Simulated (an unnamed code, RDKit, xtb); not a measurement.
# Isomers of C5H7OP, a sample narrowed down

Which of a sample of isomers of C5H7OP is the most stable in the gas at 298.15 K, and what are its properties? The sample is small against all isomers, and the most stable one of this formula need not be in it.

The funnel: GFN2-xTB relaxations, single points with a density functional, relaxations at PBE-D3(BJ)/def2-SVP, harmonic vibrations (at GFN2-xTB), and a last energy at a higher level. All values are calculated.

1 further run of the same task is left out (set aside as unsound or not needed).

### Step 1. Candidates

Isomers were taken from a list of plausible structures; this is a sample, not all of them. That gives 12 candidates.

```tsv
label	SMILES	spin
c056	CC1=CC=C[P@@H]1=O	singlet
c169	C[P@H]c1ccco1	singlet
c271	C#C[P@](C)C(C)=O	singlet
c340	C#C[P@@]1(=O)C[C@@H]1C	singlet
c443	C=CC1=C(OC)[P@H]1	singlet
c485	O=P1(C2CC2)C=C1	singlet
c559	C[P@H]c1ccoc1	singlet
c640	Cc1coc(C)p1	singlet
c645	O=C=PC1CCC1	singlet
c691	C#C[P@](C)(=O)C=C	singlet
c729	Cc1cpc(C)o1	singlet
c960	CCc1cocp1	singlet
```

Candidates are built by distance geometry, with a force field where one applies, in up to four conformers (letters a to d).

Q: Predict the outcome of this search (final energies at CCSD(T)/def2-SVP + MP2/def2-TZVPP - MP2/def2-SVP).

| quantity | value |
| --- | --- |
| lowest structure found | Cc1cpc(C)o1, singlet |
| next finalist | Cc1coc(C)p1, singlet, 3.4 kcal/mol higher in G |
| share at equilibrium, among the finalists | 99.7 % |

The lowest structure found is `Cc1cpc(C)o1`. Among the finalists first place is clear (3.4 kcal/mol); structures outside the list aren't covered. HF/STO-3G, r2SCAN-D4/def2-SVP, PBE-D3(BJ)/def2-SVP, HF/def2-SVP and MP2/def2-SVP already put its bonding pattern lowest among the structures in one piece; GFN2-xTB favours the singlet CC1=CC=C[P@@H]1=O (c056a, not a finalist). Lowest found is not proven lowest: the search is finite, and each finalist counts with one conformer. Only 12 drawn patterns were tried, so whole families of isomers are missing, and the result ranks this sample alone. The lowest isomer need not be the one that is made and kept in a bottle, which depends on barriers.

Hardware: 4 threads of Arm Neoverse V1. One program was a development build of the unnamed code.
